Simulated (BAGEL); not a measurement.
**ZnSiH4O (SMILES [OH][Zn][SiH3]): HF/def2-SVPD (density fitting with qzvpp-jkfit)**

What is the vertical singlet–triplet gap of ZnSiH4O at HF/def2-SVPD (density fitting with qzvpp-jkfit)? 

Program for the calculation: BAGEL 1.2.2.

7 further runs of the same task are left out: 1 for a known fault of the program, 4 that didn't finish, 2 set aside as unsound or not needed.

### Step 1. The system as given

ZnSiH4O has 7 atoms, charge 0, and is taken as a singlet. As SMILES, `[OH][Zn][SiH3]`. Geometry: a GFN2-xTB relaxation, a rough one for these elements and not checked as a minimum.

Bond lengths: O1–Zn2 1.731 Å, Zn2–Si3 2.333 Å, O1–H4 0.952 Å, Si3–H5 1.468 Å, Si3–H6 1.469 Å, Si3–H7 1.465 Å. Angles: O1–Zn2–Si3 136.2°, Zn2–O1–H4 146.9°, Zn2–Si3–H5 112.6°, Zn2–Si3–H6 112.3°, Zn2–Si3–H7 114.8°, H5–Si3–H6 105.8°, H5–Si3–H7 105.2°, H6–Si3–H7 105.3°.

### Step 2. A single-point energy at HF/def2-SVPD (density fitting with qzvpp-jkfit)

calc.json

```json
{ "bagel": [

{
  "title": "molecule",
  "basis": "def2-svpd.json",
  "df_basis": "qzvpp-jkfit",
  "angstrom": true,
  "geometry": [
    { "atom": "O", "xyz": [      -1.451210,      -2.011740,      -0.035210 ] },
    { "atom": "Zn", "xyz": [      -1.076640,      -0.334710,      -0.240160 ] },
    { "atom": "Si", "xyz": [       0.805560,       1.015810,       0.033630 ] },
    { "atom": "H", "xyz": [      -2.116470,      -2.690910,      -0.079500 ] },
    { "atom": "H", "xyz": [       1.927770,       0.598300,      -0.815750 ] },
    { "atom": "H", "xyz": [       1.314900,       0.990980,       1.411180 ] },
    { "atom": "H", "xyz": [       0.596090,       2.432270,      -0.274190 ] }
  ]
},

{ "title": "hf" },

{ "title": "print", "file": "orbitals.molden", "orbitals": true }

]}
```

The basis set def2-SVPD is read from a file made from the Basis Set Exchange's data (not shown).

The run is started by

```
$ BAGEL_NUM_THREADS=1 BAGEL calc.json > calc.out
```

Standard output:

```text
* using 1 threads per process

  ===============================================================
  ===============================================================

  *** Geometry ***

  { "atom" : "O", "xyz" : [     -2.742389,     -3.801638,     -0.066537 ] },
  { "atom" : "Zn", "xyz" : [     -2.034555,     -0.632510,     -0.453837 ] },
  { "atom" : "Si", "xyz" : [      1.522288,      1.919603,      0.063551 ] },
  { "atom" : "H", "xyz" : [     -3.999549,     -5.085083,     -0.150233 ] },
  { "atom" : "H", "xyz" : [      3.642957,      1.130623,     -1.541544 ] },
  { "atom" : "H", "xyz" : [      2.484801,      1.872681,      2.666744 ] },
  { "atom" : "H", "xyz" : [      1.126447,      4.596324,     -0.518144 ] },

  Number of auxiliary basis functions:      541

  Since a DF basis is specified, we compute 2- and 3-index integrals:
    o Being stored without compression. Storage requirement is 0.055 GB

  Number of basis functions:      113
  Number of electrons      :       56

    * METHOD: MOLECULE                             0.36

  *** RHF ***

  === Nuclear Repulsion ===
   230.3102228700

      * DIIS with orbital gradients will be used.

  === RHF iteration (def2-svpd.json) ===
      0      -2143.25457016          0.02006219           0.14
      1      -2143.34472859          0.01980562           0.14
      2      -2143.53925845          0.00143570           0.13
      3      -2143.54185814          0.00031648           0.14
      4      -2143.54199185          0.00007624           0.13
      5      -2143.54200024          0.00002364           0.13
      6      -2143.54200109          0.00001294           0.13
      7      -2143.54200126          0.00000448           0.13
      8      -2143.54200128          0.00000174           0.13
      9      -2143.54200129          0.00000046           0.13
     10      -2143.54200129          0.00000014           0.13
     11      -2143.54200129          0.00000004           0.14
     12      -2143.54200129          0.00000002           0.13
     13      -2143.54200129          0.00000001           0.13
     14      -2143.54200129          0.00000000           0.13
    * SCF iteration converged.

    * Permanent dipole moment:
           (    1.010215,    -0.366979,     0.339195) a.u.

    * METHOD: HF                                   2.33

    * METHOD: PRINT                                0.03

  ===============================================================
```

Wall time 2.9 s (1 thread of Arm Neoverse V1, shared host); peak memory 0.17 GiB.

### Step 3. The triplet

calc.json

```json
{ "bagel" : [

{
  "title" : "molecule",
  "basis" : "def2-svpd.json",
  "df_basis" : "qzvpp-jkfit",
  "angstrom" : "true",
  "geometry" : [
    { "atom" : "O", "xyz" : [      -1.451210,      -2.011740,      -0.035210 ] },
    { "atom" : "Zn", "xyz" : [      -1.076640,      -0.334710,      -0.240160 ] },
    { "atom" : "Si", "xyz" : [       0.805560,       1.015810,       0.033630 ] },
    { "atom" : "H", "xyz" : [      -2.116470,      -2.690910,      -0.079500 ] },
    { "atom" : "H", "xyz" : [       1.927770,       0.598300,      -0.815750 ] },
    { "atom" : "H", "xyz" : [       1.314900,       0.990980,       1.411180 ] },
    { "atom" : "H", "xyz" : [       0.596090,       2.432270,      -0.274190 ] }
  ]
},

{ "title" : "uhf", "nopen" : 2 },

{ "title" : "print", "file" : "orbitals.molden", "orbitals" : "true" }

]}
```

The basis set def2-SVPD is read from a file made from the Basis Set Exchange's data (not shown).

The run is started by

```
$ BAGEL_NUM_THREADS=1 BAGEL calc.json > calc.out
```

Standard output:

```text
* using 1 threads per process

  ===============================================================
  ===============================================================

  *** Geometry ***

  { "atom" : "O", "xyz" : [     -2.742389,     -3.801638,     -0.066537 ] },
  { "atom" : "Zn", "xyz" : [     -2.034555,     -0.632510,     -0.453837 ] },
  { "atom" : "Si", "xyz" : [      1.522288,      1.919603,      0.063551 ] },
  { "atom" : "H", "xyz" : [     -3.999549,     -5.085083,     -0.150233 ] },
  { "atom" : "H", "xyz" : [      3.642957,      1.130623,     -1.541544 ] },
  { "atom" : "H", "xyz" : [      2.484801,      1.872681,      2.666744 ] },
  { "atom" : "H", "xyz" : [      1.126447,      4.596324,     -0.518144 ] },

  Number of auxiliary basis functions:      541

  Since a DF basis is specified, we compute 2- and 3-index integrals:
    o Being stored without compression. Storage requirement is 0.055 GB

  Number of basis functions:      113
  Number of electrons      :       56

    * METHOD: MOLECULE                             0.36

  *** Open-shell HF ***

  === Nuclear Repulsion ===
   230.3102228700

      * DIIS with orbital gradients will be used.

  === UHF iteration (def2-svpd.json) ===
      0      -2143.01471200          0.03950780           0.27
      1      -2142.70516123          0.06326113           0.27
      2      -2142.69451215          0.05737621           0.30
      3      -2143.35187365          0.00815870           0.28
      4      -2143.37947206          0.00378609           0.27
      5      -2143.38846997          0.00199899           0.26
      6      -2143.39313095          0.00094987           0.28
      7      -2143.39454799          0.00044097           0.27
      8      -2143.39490593          0.00017841           0.27
      9      -2143.39501889          0.00008640           0.27
     10      -2143.39503808          0.00003408           0.28
     11      -2143.39504149          0.00001536           0.27
     12      -2143.39504214          0.00000914           0.27
     13      -2143.39504234          0.00000679           0.29
     14      -2143.39504249          0.00000482           0.27
     15      -2143.39504258          0.00000368           0.28
     16      -2143.39504265          0.00000263           0.28
     17      -2143.39504269          0.00000160           0.29
     18      -2143.39504270          0.00000089           0.28
     19      -2143.39504270          0.00000049           0.28
     20      -2143.39504271          0.00000028           0.27
     21      -2143.39504271          0.00000016           0.28
     22      -2143.39504271          0.00000011           0.28
     23      -2143.39504271          0.00000008           0.29
     24      -2143.39504271          0.00000006           0.28
     25      -2143.39504271          0.00000005           0.28
     26      -2143.39504271          0.00000004           0.27
     27      -2143.39504271          0.00000003           0.28
     28      -2143.39504271          0.00000002           0.28
     29      -2143.39504271          0.00000001           0.28
     30      -2143.39504271          0.00000001           0.28
    * SCF iteration converged.

    * S^2 (UHF) is 2.0070

    * Permanent dipole moment:
           (   -1.022483,    -0.664369,    -0.166052) a.u.

    * METHOD: UHF                                  8.92

    * METHOD: PRINT                                0.03

  ===============================================================
```

Wall time 9.6 s (1 thread of Arm Neoverse V1, shared host); peak memory 0.17 GiB.

### Step 4. Outcome

Level: HF/def2-SVPD (density fitting with qzvpp-jkfit).

```
                                        quantity           value
                           singlet: total energy  -2143.54200 Eh
                          singlet: dipole moment          2.86 D
                            singlet: HOMO energy       -10.25 eV
                            singlet: LUMO energy         0.70 eV
                          singlet: HOMO–LUMO gap        10.96 eV
                           triplet: total energy  -2143.39504 Eh
                          triplet: dipole moment          3.13 D
                                   triplet: ⟨S²⟩           2.007
vertical energy of the triplet above the singlet        3.999 eV
```

What this shows: At this shape the triplet lies 4.00 eV (386 kJ/mol) above the singlet.
